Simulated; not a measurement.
# BeGaN: a trial structure relaxed

The task: take a trial cell of BeGaN to zero force and stress.

Program: an electronic-structure code. Level of theory: DFT PBE, scalar-relativistic, plane waves, PAW. These are calculated values, not measurements.

**1. The starting structure**

It takes space group P4/nmm (No. 129, tetragonal). The conventional cell has a = 2.983 Å, b = 2.983 Å, c = 7.104 Å, α = 90.00°, β = 90.00°, γ = 90.00°. Be (site symmetry 4mm) has 4 Ga at 2.56 Å and 4 N at 2.72 Å as nearest neighbours. Around Ga (site symmetry 4mm) lie 4 N at 1.70 Å. N (site symmetry -4m2) has 4 Ga at 1.70 Å as nearest neighbours.

As a file:

```xyz
6
Lattice="2.9830 0.0000 0.0000 0.0000 2.9830 0.0000 0.0000 0.0000 7.1040" Properties=species:S:1:pos:R:3 pbc="T T T"
Be    1.4915    0.0000    1.2729
Be    0.0000    1.4915    5.8311
Ga    0.0000    1.4915    2.7270
Ga    1.4915    0.0000    4.3771
N     0.0000    0.0000    3.5520
N     1.4915    1.4915    3.5520
```

Recipe of the guess: species swapped into a database cell of LuIO (P4/nmm, No. 129), with Ga on the Lu sites, Be on the I sites and N on the O sites. Its size is a rough estimate.

**2. A first look at the guess**

Contents of input.yaml:

```yaml
crystal:
  lattice:
    - [2.9830174, 0.0, 0.0]
    - [0.0, 2.9830174, 0.0]
    - [0.0, 0.0, 7.10404231]
  atoms:
    - { symbol: Be, position: [0.5, 0.0, 0.17918] }
    - { symbol: Be, position: [0.0, 0.5, 0.82082] }
    - { symbol: Ga, position: [0.0, 0.5, 0.38385999] }
    - { symbol: Ga, position: [0.5, 0.0, 0.61614001] }
    - { symbol: "N", position: [0.0, 0.0, 0.5] }
    - { symbol: "N", position: [0.5, 0.5, 0.5] }
basis:
  ecutwfc: 420
kpoints:
  mp_grid: { grid: [6, 6, 4] }
hamiltonian:
  xc: pbe
scf:
  occupations: { method: gaussian, width: 0.1 }
  lower_state_search: "off"
output:
  forces: true
  stress: true
  eigenvalues: true
```

Started as:

```sh
> dft run input.yaml --threads 1 --pin off --max-ram 2048MiB --backend cpu --events-out ev --progress --plain --runs-dir out
```

Output, shortened:

```text
Warning: RAYON_NUM_THREADS=1 ignored (pool sized by the plan → 1); use --threads N
[...]
Pseudopotentials: kind: paw
Pseudopotential: Be, paw, valence charge 2, recommended cutoff 420 eV (normal), Be.paw
Pseudopotential: Ga, paw, valence charge 13, recommended cutoff 420 eV (normal), Ga.paw
Pseudopotential: N, paw, valence charge 5, recommended cutoff 420 eV (normal), N.paw
Functional definition: PBE
[...]
Crystal: 6 atoms, lattice volume = 63.215 Å³
Basis set: ecut = 420 eV, 1203 PW (Γ), exchange–correlation on 40×40×96 points (8 copies of the dense FFT grid, shifted against one another)
Bands: 26, of which v1, the nominal top of the filled ones, is band 20 counted from 1 (19 counted from 0)
Symmetry: 16 space group operations
[...]
Free energy (F): -8502.564619 eV
[...]
E sigma→0 (E₀):  -8502.554963 eV
Entropy (-TS):   -0.019312 eV (-3.219 meV/atom)
Fermi energy:    10.489670 eV
[...]
--- Forces (eV/Å), atoms counted from 1 ---
  atom   1  Be     0.00000000     0.00000000    -2.16337344
  atom   2  Be     0.00000000     0.00000000     2.16337344
  atom   3  Ga     0.00000000     0.00000000   -13.05351213
  atom   4  Ga     0.00000000     0.00000000    13.05351213
  atom   5  N      0.00000000     0.00000000    -0.00000000
  atom   6  N      0.00000000     0.00000000     0.00000000
[...]
--- Stress (GPa, compression-positive) ---
      124.430075       0.000000       0.000000
        0.000000     124.430075       0.000000
        0.000000       0.000000      66.395568
  P = ⅓ Tr σ = 105.0852 GPa (1050.852 kbar)
--- Band table (eV; the first three rows and the last of 30) ---
[... band rows left out ...]
[...]
```

Run time: 5.1 s. Hardware: 1 thread of AMD EPYC 7R43 (Zen 3), shared host; peak memory 0.39 GiB.

The probe gives pressure 105.1 GPa, largest force 13.05 eV/Å, gap on this mesh none (metal). A cheap, loose relaxation comes first.

**3. Spin check on a coarse mesh**

input.yaml, as its differences from that of step 2:

```diff
@@ -10,4 +10,4 @@
     - { symbol: Ga, position: [0.5, 0.0, 0.61614001] }
-    - { symbol: "N", position: [0.0, 0.0, 0.5] }
-    - { symbol: "N", position: [0.5, 0.5, 0.5] }
+    - { symbol: "N", position: [0.0, 0.0, 0.5], spin: 1.0 }
+    - { symbol: "N", position: [0.5, 0.5, 0.5], spin: 1.0 }
 basis:
@@ -25 +25,4 @@
   eigenvalues: true
+  populations: true
+magnetization:
+  spin_polarized: true
```

Started as:

```sh
> dft run input.yaml --threads 1 --pin off --max-ram 2048MiB --backend cpu --events-out ev --progress --plain --runs-dir out
```

Output, shortened:

```text
[...]
SCF converged after 19 iterations
Magnetization: -0.0000 μB (20.0000 up, 20.0000 down)
Absolute magnetization: 0.0000 μB (∫|ρ↑−ρ↓|, with the PAW one-centre terms)
Spin contamination: 0.0000 ħ² per cell (⟨S²⟩ above its minimum at these occupations)
[...]
        0.000000       0.000000      66.395786
  P = ⅓ Tr σ = 105.0853 GPa (1050.853 kbar)
--- Band table (eV; the first three rows and the last of 60) ---
[... band rows left out ...]
[...]
--- Löwdin populations: 6 sites ---
  site symbol       q [e]    m [muB]
     0     Be      0.8899    -0.0000
     1     Be      0.8899    -0.0000
     2     Ga     12.9885    -0.0000
     3     Ga     12.9885    -0.0000
     4      N      5.7652    -0.0000
     5      N      5.7652    -0.0000
  spilling = 0.017822 (of n_electrons = 40.000000)
```

Wall time 18 s (1 thread of AMD EPYC 7R43 (Zen 3), shared host); peak memory 0.44 GiB.

By site:

```csv
atom,Löwdin electrons
Be1,0.89
Be2,0.89
Ga3,12.99
Ga4,12.99
N5,5.77
N6,5.77
```

The Löwdin counts miss 0.71 of the 40 electrons, which the atomic orbitals do not span, so they are no charges.

The same cell is solved with trial moments on N. The largest site moment that stays is 0.00 μB and the cell's total 0.00 μB. The workflow keeps spin only above 0.25 μB on a site, so the next run goes without spin.

(Part 1 of 4 ends here.)
